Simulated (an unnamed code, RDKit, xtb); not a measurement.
# Isomers of C4H9NOSi, a sample narrowed down

Which of a sample of isomers of C4H9NOSi is the most stable in the gas at 298.15 K, and what are its properties? The sample is small against all isomers, and the most stable one of this formula need not be in it.

The funnel: GFN2-xTB relaxations, single points with a density functional, relaxations at PBE-D3(BJ)/def2-SVP, harmonic vibrations (at GFN2-xTB), and a last energy at a higher level. All values are calculated.

## (1) Drawing up candidates

Isomers were taken from a list of plausible structures; this is a sample, not all of them. That gives 14 candidates.

```csv
label,SMILES,spin
c130,C[C@@H]1C(=O)C[Si@H]1N,singlet
c131,[SiH3]OC1=NCCC1,singlet
c161,O=CN([SiH3])C1CC1,singlet
c224,C=CCC(=O)N[SiH3],singlet
c265,C[SiH2]/N=C/C(C)=O,singlet
c308,N[SiH2][C@@H]1C[C@H]1C=O,singlet
c549,C=C[C@H](O)/C=N\[SiH3],singlet
c607,O=C1CCC[SiH2]N1,singlet
c729,CCCO[SiH2]C#N,singlet
c780,C=CC(=C)O[SiH2]N,singlet
c804,C[C@H](C#N)CO[SiH3],singlet
c866,C=N[SiH2]C(=C)OC,singlet
c911,C=C1CCN[SiH2]O1,singlet
c988,O[SiH2]/N=C\C1CC1,singlet
```

Candidates are built by distance geometry, with a force field where one applies, in up to four conformers (letters a to d).

## (2) Cheap relaxation of all starts

All 38 starts are relaxed the same way. One of them, c911a (taken from a list of plausible isomers, embedded by distance geometry and MMFF94), in full:

Input file start.xyz:

```xyz
16
c911a
C     -2.892088     0.707146    -3.562083
C     -2.096316     0.164020    -2.636633
C     -2.581659    -0.033094    -1.256536
C     -2.121468    -1.450512    -0.670325
N     -0.719528    -1.658997    -0.772141
O     -0.820736    -0.220363    -3.029682
Si     0.002742    -1.520975    -2.300772
H     -3.939841     1.020296    -3.316884
H     -2.534918     0.826794    -4.611880
H     -3.612207     0.106985    -1.100888
H     -2.022100     0.757084    -0.619178
H     -2.410346    -1.463238     0.413035
H     -2.739370    -2.194915    -1.164986
H     -0.201063    -1.024394    -0.231541
H     -0.250410    -2.747782    -3.107701
H      1.398856    -1.228428    -2.161278
```

Command:

```sh
$ xtb start.xyz --gfn 2 --opt
```

Log, cut to the lines that bear on the results:

```text
* xtb version 6.7.1
[...]
          :  # basis functions                  43          :
[...]
          :  # electrons                        40          :
[...]
          :  Hamiltonian                  GFN2-xTB          :
[...]
          :  net charge                          0          :
          :  unpaired electrons                  0          :
[...]
   *** convergence criteria satisfied after 13 iterations ***
[...]
   *** GEOMETRY OPTIMIZATION CONVERGED AFTER 38 ITERATIONS ***
[...]
   *** convergence criteria satisfied after 3 iterations ***
[...]
         ::                     SUMMARY                     ::
         :::::::::::::::::::::::::::::::::::::::::::::::::::::
         :: total energy             -21.928638910893 Eh    ::
         :: gradient norm              0.000537434360 Eh/a0 ::
         :: HOMO-LUMO gap              4.812050640884 eV    ::
         ::.................................................::
         :: SCC energy               -22.202826244553 Eh    ::
         :: -> isotropic ES            0.043133372203 Eh    ::
         :: -> anisotropic ES          0.005748499055 Eh    ::
         :: -> anisotropic XC          0.005613760333 Eh    ::
         :: -> dispersion             -0.011953806603 Eh    ::
         :: repulsion energy           0.274187333660 Eh    ::
         :: add. restraining           0.000000000000 Eh    ::
         :: total charge              -0.000000000000 e     ::
         :::::::::::::::::::::::::::::::::::::::::::::::::::::
[...]
        20        2.0000           -0.3670832              -9.9888 (HOMO)
        21                         -0.1902436              -5.1768 (LUMO)
[...]
     #   Z          covCN         q      C6AA      α(0)
     1   6          2.840    -0.141    31.606     9.213
     2   6          2.908     0.141    24.926     8.186
     3   6          3.811    -0.081    22.037     6.682
     4   6          3.781     0.029    20.113     6.389
     5   7          2.592    -0.330    28.514     7.931
     6   8          1.626    -0.348    19.876     6.018
     7  14          3.572     0.539    97.599    19.003
     8   1          0.926     0.039     2.462     2.453
     9   1          0.926     0.048     2.338     2.391
    10   1          0.925     0.045     2.382     2.413
    11   1          0.924     0.053     2.280     2.361
    12   1          0.924     0.028     2.618     2.530
    13   1          0.923     0.015     2.807     2.620
    14   1          0.861     0.136     1.498     1.917
[...]
     #   Z sym  total        # sym  WBO       # sym  WBO       # sym  WBO
 ---------------------------------------------------------------------------
     1   6      3.977 --     2      1.843     8      0.976     9      0.975
     2   6      3.931 --     1      1.843     6      1.064     3      1.008
     3   6      3.997 --     2      1.008     4      1.000    10      0.975
                            11      0.964
     4   6      3.986 --     5      1.029     3      1.000    12      0.974
                            13      0.972
     5   7      3.251 --     7      1.118     4      1.029    14      0.969
     6   8      2.341 --     2      1.064     7      1.062
     7  14      3.963 --     5      1.118     6      1.062    16      0.874
                            15      0.873
     8   1      0.998 --     1      0.976
     9   1      0.997 --     1      0.975
    10   1      0.998 --     3      0.975
[...]
molecular dipole:
                 x           y           z       tot (Debye)
 q only:        0.047      -0.276       0.578
   full:       -0.207      -0.360       0.718       2.107
molecular quadrupole (traceless):
[...]
          | TOTAL ENERGY              -21.928638910893 Eh   |
          | GRADIENT NORM               0.000537434360 Eh/α |
          | HOMO-LUMO GAP               4.812050640884 eV   |
           -------------------------------------------------
[...]
```

Hardware: 4 threads of Arm Neoverse V1, shared host.

## (3) What the search left

38 of the 38 relaxations converged; 2 ended on a minimum already found. 36 distinct structures remain, the lowest 22 here:

```csv
label,start,SMILES after,spin,energy (kcal/mol)
c131a,drawn,[SiH3]OC1=NCCC1,singlet,0.0
c911a,drawn,C=C1CCN[SiH2]O1,singlet,5.2
c607a,drawn,O=C1CCC[SiH2]N1,singlet,12.9
c988b,drawn,O[SiH2]/N=C\C1CC1,singlet,23.3
c804a,drawn,C[C@H](C#N)CO[SiH3],singlet,31.0
c804b,drawn,C[C@H](C#N)CO[SiH3],singlet,31.5
c780b,drawn,C=CC(=C)O[SiH2]N,singlet,31.6
c780d,drawn,C=CC(=C)O[SiH2]N,singlet,31.7
c804c,drawn,C[C@H](C#N)CO[SiH3],singlet,31.8
c161a,drawn,O=CN([SiH3])C1CC1,singlet,32.1
c780c,drawn,C=CC(=C)O[SiH2]N,singlet,32.6
c161c,drawn,O=CN([SiH3])C1CC1,singlet,32.7
c780a,drawn,C=CC(=C)O[SiH2]N,singlet,32.8
c161b,drawn,O=CN([SiH3])C1CC1,singlet,34.4
c224a,drawn,C=CCC(=O)N[SiH3],singlet,35.0
c224b,drawn,C=CCC(=O)N[SiH3],singlet,36.1
c161d,drawn,O=CN([SiH3])C1CC1,singlet,37.0
c729a,drawn,CCCO[SiH2]C#N,singlet,40.4
c729b,drawn,CCCO[SiH2]C#N,singlet,40.5
c729c,drawn,CCCO[SiH2]C#N,singlet,40.5
c729d,drawn,CCCO[SiH2]C#N,singlet,40.5
c130a,drawn,C[C@@H]1C(=O)C[Si@H]1N,singlet,54.6
```

## (4) Screening with a density functional

A choice of the minima (the low ones first, few conformers of a pattern, up to a cap) and the lowest that fell apart get a single point at r2SCAN-D4/def2-SVP on the tight-binding geometry, and one at HF/STO-3G for comparison. The lowest singlets are also tried as triplets at the same geometry (label ending in t). The first, c131a:

Input file input.yaml:

```yaml
crystal:
  periodic: [false, false, false]
  atoms:
    - {symbol: C, position_ang: [-1.672821, -0.266565, -2.078955]}
    - {symbol: C, position_ang: [-1.927967, -2.137632, -0.914159]}
    - {symbol: C, position_ang: [-0.553961, -2.293909, -1.620687]}
    - {symbol: C, position_ang: [-0.343734, -0.946787, -2.320286]}
    - {symbol: "N", position_ang: [-2.497647, -0.886112, -1.348328]}
    - {symbol: O, position_ang: [-1.908470, 0.913829, -2.614872]}
    - {symbol: Si, position_ang: [-3.305874, 1.770959, -2.412192]}
    - {symbol: H, position_ang: [-4.431930, 1.019183, -2.954702]}
    - {symbol: H, position_ang: [-2.931433, 2.929085, -3.215089]}
    - {symbol: H, position_ang: [-3.500686, 2.075155, -0.999273]}
    - {symbol: H, position_ang: [-2.620591, -2.944472, -1.163651]}
    - {symbol: H, position_ang: [-1.830335, -2.109245, 0.174971]}
    - {symbol: H, position_ang: [-0.589627, -3.108820, -2.343082]}
    - {symbol: H, position_ang: [0.234659, -2.509371, -0.901920]}
    - {symbol: H, position_ang: [0.456548, -0.353769, -1.874313]}
    - {symbol: H, position_ang: [-0.144553, -1.034802, -3.388184]}
basis:
  gaussian:
    orbitals: def2-SVP
magnetization:
  spin_polarized: false
hamiltonian:
  xc: {name: r2SCAN}
  dispersion: d4
scf:
  lower_state_search: "off"
```

Command:

```sh
$ dft run input.yaml --threads 4 --pin off --max-ram 7830MiB --events-out events.jsonl --progress --plain --runs-dir runs
```

Log, cut to the lines that bear on the results:

```text
Warning: RAYON_NUM_THREADS=4 ignored (pool sized by the plan → 4); use --threads N
Functional definition: r2SCAN
  name "r2SCAN"
[...]
1665 factors; their error is unknown
[...]
mean field -15696.39158923 eV, -576.8317515080 hartree, gradient 2.1e-6 eV, S^2 0.000000; 0 other end points of the search recorded, 0 dependent functions left out
reference -15696.39160188 eV, -576.8317519727 hartree; 31, 31 occupied and 116, 116 virtual orbitals, 1665 factors
Total energy: -15696.49341508 eV, -576.8354935390 hartree
Checks for a lower state left out: stability, starts, cluster_reference, orbital_swaps, neighbouring_geometries, increment
```

Run time: 2.2 s. Hardware: 4 threads of Arm Neoverse V1, shared host; peak memory 0.2 GiB.

Relative energies in kcal/mol, each column from its lowest structure that stays in one piece:

```csv
label,SMILES,spin,GFN2-xTB,HF/STO-3G,r2SCAN-D4/def2-SVP
c607a,O=C1CCC[SiH2]N1,singlet,12.9,0.0,0.0
c911a,C=C1CCN[SiH2]O1,singlet,5.2,24.1,18.2
c131a,[SiH3]OC1=NCCC1,singlet,0.0,13.0,22.9
c988b,O[SiH2]/N=C\C1CC1,singlet,23.3,64.5,32.2
c911at,C=C1CCN[SiH2]O1,triplet,–,–,114.4
c607at,O=C1CCC[SiH2]N1,triplet,–,–,115.6
c131at,[SiH3]OC1=NCCC1,triplet,–,–,136.2
```

## (5) Refinement at PBE-D3(BJ)/def2-SVP

3 candidates are relaxed at PBE-D3(BJ)/def2-SVP (chosen among the lowest in one piece). The first, c607a:

Input file input.yaml:

```yaml
crystal:
  periodic: [false, false, false]
  atoms:
    - {symbol: C, position_ang: [-0.519372, 0.507403, -2.183066]}
    - {symbol: C, position_ang: [-1.980409, 0.811098, -1.934627]}
    - {symbol: C, position_ang: [-2.687491, -0.185664, -1.021011]}
    - {symbol: C, position_ang: [-2.891534, -1.528152, -1.718698]}
    - {symbol: "N", position_ang: [-0.197582, -0.806390, -2.353193]}
    - {symbol: O, position_ang: [0.323039, 1.375380, -2.247742]}
    - {symbol: Si, position_ang: [-1.220171, -2.213563, -2.296430]}
    - {symbol: H, position_ang: [-2.479343, 0.830965, -2.908104]}
    - {symbol: H, position_ang: [-2.028079, 1.818900, -1.517203]}
    - {symbol: H, position_ang: [-2.098081, -0.324117, -0.111957]}
    - {symbol: H, position_ang: [-3.654695, 0.231136, -0.726743]}
    - {symbol: H, position_ang: [-3.564460, -1.386534, -2.566384]}
    - {symbol: H, position_ang: [-3.390615, -2.222064, -1.042168]}
    - {symbol: H, position_ang: [-0.621587, -3.133011, -1.324635]}
    - {symbol: H, position_ang: [-1.288400, -2.802472, -3.636569]}
    - {symbol: H, position_ang: [0.791777, -0.927025, -2.529857]}
basis:
  gaussian:
    orbitals: def2-SVP
hamiltonian:
  xc: pbe
  dispersion: d3bj
relax:
  f_tol: 0.006
total_charge: 0
scf:
  lower_state_search: off
```

Command:

```sh
$ dft run input.yaml --threads 4 --pin off --max-ram 7830MiB --events-out events.jsonl --progress --plain --runs-dir runs
```

Log:

```text
Warning: RAYON_NUM_THREADS=4 ignored (pool sized by the plan → 4); use --threads N
The last accepted step is kept in runs//last_step.txt (removed where the run ends without a failure and the disk answers)
Functional definition: PBE
  name "PBE"
  parameter kappa = 0.804
  parameter beta = 0.06672455060314922
  exchange = pbe_x(kappa = kappa, mu = beta*pi^2/3)
  correlation = pbe_c(beta = beta)
these checks for a lower state are left out or cut short: stability, starts, cluster_reference, orbital_swaps, neighbouring_geometries, increment
1665 factors; their error is unknown
mean field evaluation 1: about -15673.0290 eV, gradient 8.3e1 eV
mean field evaluation 2: about -15637.1719 eV, gradient 1.5e2 eV
mean field evaluation 4: about -15687.9832 eV, gradient 2.0e1 eV
mean field evaluation 8: about -15688.7857 eV, gradient 3.3e-1 eV
mean field evaluation 16: about -15688.6773 eV, gradient 3.4e-3 eV
mean field -15688.67732989 eV, -576.5482577062 hartree, gradient 1.9e-6 eV, S^2 0.000000; 0 other end points of the search recorded, 0 dependent functions left out
the calculation of the forces begins
reference -15688.67736747 eV, -576.5482590872 hartree; 31, 31 occupied and 116, 116 virtual orbitals, 1665 factors
relax step   1: F+E_penalty+E_count = -15689.11182778 eV  Δ(F+E_penalty+E_count) = +0.000e0 eV  max|allowed force component| = 1.136e0 eV/Å  Δτ_max = 0.0000 Å  (22 SCF iters, accepted)
these checks for a lower state are left out or cut short: stability, starts, cluster_reference, orbital_swaps, neighbouring_geometries, increment
1665 factors; their error is unknown
mean field evaluation 32: about -15688.8254 eV, gradient 1.2e-6 eV
mean field -15688.82536179 eV, -576.5536977782 hartree, gradient 1.3e-6 eV, S^2 0.000000; 0 other end points of the search recorded, 0 dependent functions left out
the calculation of the forces begins
reference -15688.82539990 eV, -576.5536991786 hartree; 31, 31 occupied and 116, 116 virtual orbitals, 1665 factors
relax step   2: F+E_penalty+E_count = -15689.25435143 eV  Δ(F+E_penalty+E_count) = -1.425e-1 eV  max|allowed force component| = 3.955e-1 eV/Å  Δτ_max = 0.0860 Å  (22 SCF iters, accepted)
these checks for a lower state are left out or cut short: stability, starts, cluster_reference, orbital_swaps, neighbouring_geometries, increment
1665 factors; their error is unknown
mean field -15688.84130143 eV, -576.5542835489 hartree, gradient 1.4e-6 eV, S^2 0.000000; 0 other end points of the search recorded, 0 dependent functions left out
the calculation of the forces begins
reference -15688.84133974 eV, -576.5542849569 hartree; 31, 31 occupied and 116, 116 virtual orbitals, 1665 factors
relax step   3: F+E_penalty+E_count = -15689.26795198 eV  Δ(F+E_penalty+E_count) = -1.360e-2 eV  max|allowed force component| = 2.941e-1 eV/Å  Δτ_max = 0.0363 Å  (22 SCF iters, accepted)
[... from here on, the SCF cycles and remarks between the steps are left out ...]
relax step   4: F+E_penalty+E_count = -15689.27218462 eV  Δ(F+E_penalty+E_count) = -4.233e-3 eV  max|allowed force component| = 1.846e-1 eV/Å  Δτ_max = 0.0586 Å  (21 SCF iters, accepted)
relax step   5: F+E_penalty+E_count = -15689.27328132 eV  Δ(F+E_penalty+E_count) = -1.097e-3 eV  max|allowed force component| = 1.965e-1 eV/Å  Δτ_max = 0.0401 Å  (22 SCF iters, accepted)
relax step   6: F+E_penalty+E_count = -15689.27562882 eV  Δ(F+E_penalty+E_count) = -2.348e-3 eV  max|allowed force component| = 6.327e-2 eV/Å  Δτ_max = 0.0467 Å  (21 SCF iters, accepted)
relax step   7: F+E_penalty+E_count = -15689.27661221 eV  Δ(F+E_penalty+E_count) = -9.834e-4 eV  max|allowed force component| = 4.201e-2 eV/Å  Δτ_max = 0.0170 Å  (23 SCF iters, accepted)
relax step   8: F+E_penalty+E_count = -15689.27693724 eV  Δ(F+E_penalty+E_count) = -3.250e-4 eV  max|allowed force component| = 1.583e-2 eV/Å  Δτ_max = 0.0217 Å  (22 SCF iters, accepted)
relax step   9: F+E_penalty+E_count = -15689.27705805 eV  Δ(F+E_penalty+E_count) = -1.208e-4 eV  max|allowed force component| = 9.226e-3 eV/Å  Δτ_max = 0.0197 Å  (23 SCF iters, accepted)
relax step  10: F+E_penalty+E_count = -15689.27709038 eV  Δ(F+E_penalty+E_count) = -3.233e-5 eV  max|allowed force component| = 6.187e-3 eV/Å  Δτ_max = 0.0060 Å  (24 SCF iters, accepted)
relax step  11: F+E_penalty+E_count = -15689.27710601 eV  Δ(F+E_penalty+E_count) = -1.563e-5 eV  max|allowed force component| = 1.176e-2 eV/Å  Δτ_max = 0.0046 Å  (23 SCF iters, accepted)
relax step  12: F+E_penalty+E_count = -15689.27710128 eV  Δ(F+E_penalty+E_count) = +4.730e-6 eV  max|allowed force component| = 2.084e-2 eV/Å  Δτ_max = 0.0062 Å  (23 SCF iters, rejected (line search))
these checks for a lower state are left out or cut short: stability, starts, cluster_reference, orbital_swaps, neighbouring_geometries, increment
1665 factors; their error is unknown
mean field -15688.85058477 eV, -576.5546247056 hartree, gradient 1.5e-6 eV, S^2 0.000000; 0 other end points of the search recorded, 0 dependent functions left out
the calculation of the forces begins
reference -15688.85062280 eV, -576.5546261028 hartree; 31, 31 occupied and 116, 116 virtual orbitals, 1665 factors
relax step  13: F+E_penalty+E_count = -15689.27712022 eV  Δ(F+E_penalty+E_count) = -1.422e-5 eV  max|allowed force component| = 2.099e-3 eV/Å  Δτ_max = 0.0031 Å  (24 SCF iters, accepted)
Total energy: -15689.27715825 eV, -576.5703009915 hartree
Atom 0 at    -0.517292     0.537664    -2.241565 Å, force    -0.001810    -0.000216    -0.002099 eV/Å
Atom 1 at    -1.964293     0.849985    -1.850777 Å, force    -0.000386     0.000736     0.001002 eV/Å
Atom 2 at    -2.708813    -0.202713    -1.018384 Å, force    -0.000521     0.000404    -0.000515 eV/Å
Atom 3 at    -2.896412    -1.529648    -1.776960 Å, force    -0.000008     0.000275     0.000086 eV/Å
Atom 4 at    -0.192407    -0.800563    -2.437537 Å, force     0.001117     0.000173     0.001104 eV/Å
Atom 5 at     0.309447     1.428118    -2.400876 Å, force     0.000749    -0.000420     0.001398 eV/Å
Atom 6 at    -1.212335    -2.242066    -2.238863 Å, force     0.000265    -0.000252    -0.000008 eV/Å
Atom 7 at    -2.518001     1.033376    -2.799808 Å, force     0.000047    -0.000489     0.000194 eV/Å
Atom 8 at    -1.925236     1.825769    -1.329555 Å, force     0.000313     0.000263    -0.000138 eV/Å
Atom 9 at    -2.157428    -0.380449    -0.068369 Å, force     0.000352    -0.000013     0.000166 eV/Å
Atom 10 at    -3.697163     0.207778    -0.721309 Å, force     0.000101    -0.000095    -0.000296 eV/Å
Atom 11 at    -3.485847    -1.358901    -2.703882 Å, force    -0.000190    -0.000155     0.000025 eV/Å
Atom 12 at    -3.463910    -2.267477    -1.172478 Å, force     0.000086    -0.000131    -0.000036 eV/Å
Atom 13 at    -0.643665    -3.114600    -1.149053 Å, force    -0.000022     0.000064    -0.000108 eV/Å
Atom 14 at    -1.230227    -3.050644    -3.508982 Å, force    -0.000234    -0.000379     0.000030 eV/Å
Atom 15 at     0.796578    -0.889739    -2.699990 Å, force     0.000142     0.000234    -0.000804 eV/Å
Dipole moment:    -0.460235    -0.483224     0.084231 e Å
Checks for a lower state left out: stability, starts, cluster_reference, orbital_swaps, neighbouring_geometries, increment
```

It took 21 s on 4 threads of Arm Neoverse V1, shared host; peak memory 0.2 GiB.

Energy change by step (eV): 0.0000, -0.1425, -0.1561, -0.1604, -0.1615, -0.1638, -0.1648, -0.1651, -0.1652, -0.1653, -0.1653, -0.1653, -0.1653.

After the run. Bond lengths: C1–C2 1.531 Å, C2–C3 1.535 Å, C3–C4 1.540 Å, C1–N5 1.391 Å, C1–O6 1.225 Å, C4–Si7 1.886 Å, N5–Si7 1.777 Å, C2–H8 1.114 Å, C2–H9 1.107 Å, C3–H10 1.113 Å, C3–H11 1.111 Å, C4–H12 1.112 Å, C4–H13 1.110 Å, Si7–H14 1.507 Å, Si7–H15 1.506 Å, N5–H16 1.027 Å. Some angles: C1–C2–C3 117.2°, C2–C1–N5 116.9°, C2–C1–O6 121.5°, N5–C1–O6 121.5°, C2–C3–C4 112.5°, C3–C4–Si7 109.7°, C1–N5–Si7 129.1°, C4–Si7–N5 103.5°, C1–C2–H8 106.6°, C1–C2–H9 105.5°.

## (6) The relaxed candidates

```csv
label,spin,r2SCAN-D4/def2-SVP (kcal/mol),"PBE-D3(BJ)/def2-SVP, relaxed (kcal/mol)",time
c607a,singlet,0.0,0.0,21 s
c911a,singlet,18.2,18.4,37 s
c131a,singlet,22.9,20.5,21 s
```

c607a: Bond lengths: C1–C2 1.531 Å, C2–C3 1.535 Å, C3–C4 1.540 Å, C1–N5 1.391 Å, C1–O6 1.225 Å, C4–Si7 1.886 Å, N5–Si7 1.777 Å, C2–H8 1.114 Å, C2–H9 1.107 Å, C3–H10 1.113 Å, C3–H11 1.111 Å, C4–H12 1.112 Å, C4–H13 1.110 Å, Si7–H14 1.507 Å, Si7–H15 1.506 Å, N5–H16 1.027 Å. Some angles: C1–C2–C3 117.2°, C2–C1–N5 116.9°, C2–C1–O6 121.5°, N5–C1–O6 121.5°, C2–C3–C4 112.5°, C3–C4–Si7 109.7°, C1–N5–Si7 129.1°, C4–Si7–N5 103.5°, C1–C2–H8 106.6°, C1–C2–H9 105.5°.

c911a: Bond lengths: C1–C2 1.349 Å, C2–C3 1.512 Å, C3–C4 1.540 Å, C4–N5 1.463 Å, C2–O6 1.377 Å, N5–Si7 1.738 Å, O6–Si7 1.693 Å, C1–H8 1.098 Å, C1–H9 1.099 Å, C3–H10 1.107 Å, C3–H11 1.113 Å, C4–H12 1.110 Å, C4–H13 1.119 Å, N5–H14 1.022 Å, Si7–H15 1.511 Å, Si7–H16 1.500 Å. Some angles: C1–C2–C3 124.6°, C1–C2–O6 120.0°, C3–C2–O6 115.3°, C2–C3–C4 113.6°, C3–C4–N5 110.5°, C4–N5–Si7 119.1°, C2–O6–Si7 123.6°, N5–Si7–O6 104.1°, C2–C1–H8 120.3°, C2–C1–H9 120.5°.

c131a: Bond lengths: C2–C3 1.557 Å, C1–C4 1.512 Å, C3–C4 1.541 Å, C1–N5 1.286 Å, C2–N5 1.463 Å, C1–O6 1.343 Å, O6–Si7 1.735 Å, Si7–H8 1.498 Å, Si7–H9 1.500 Å, Si7–H10 1.498 Å, C2–H11 1.110 Å, C2–H12 1.115 Å, C3–H13 1.109 Å, C3–H14 1.107 Å, C4–H15 1.113 Å, C4–H16 1.108 Å. Some angles: C2–C3–C4 103.1°, C3–C2–N5 106.4°, C1–C4–C3 100.3°, C4–C1–N5 116.9°, C4–C1–O6 120.8°, N5–C1–O6 122.2°, C1–N5–C2 108.2°, C1–O6–Si7 115.2°, C2–C3–H13 109.7°, C2–C3–H14 113.3°.

[end of part 1 of 2]
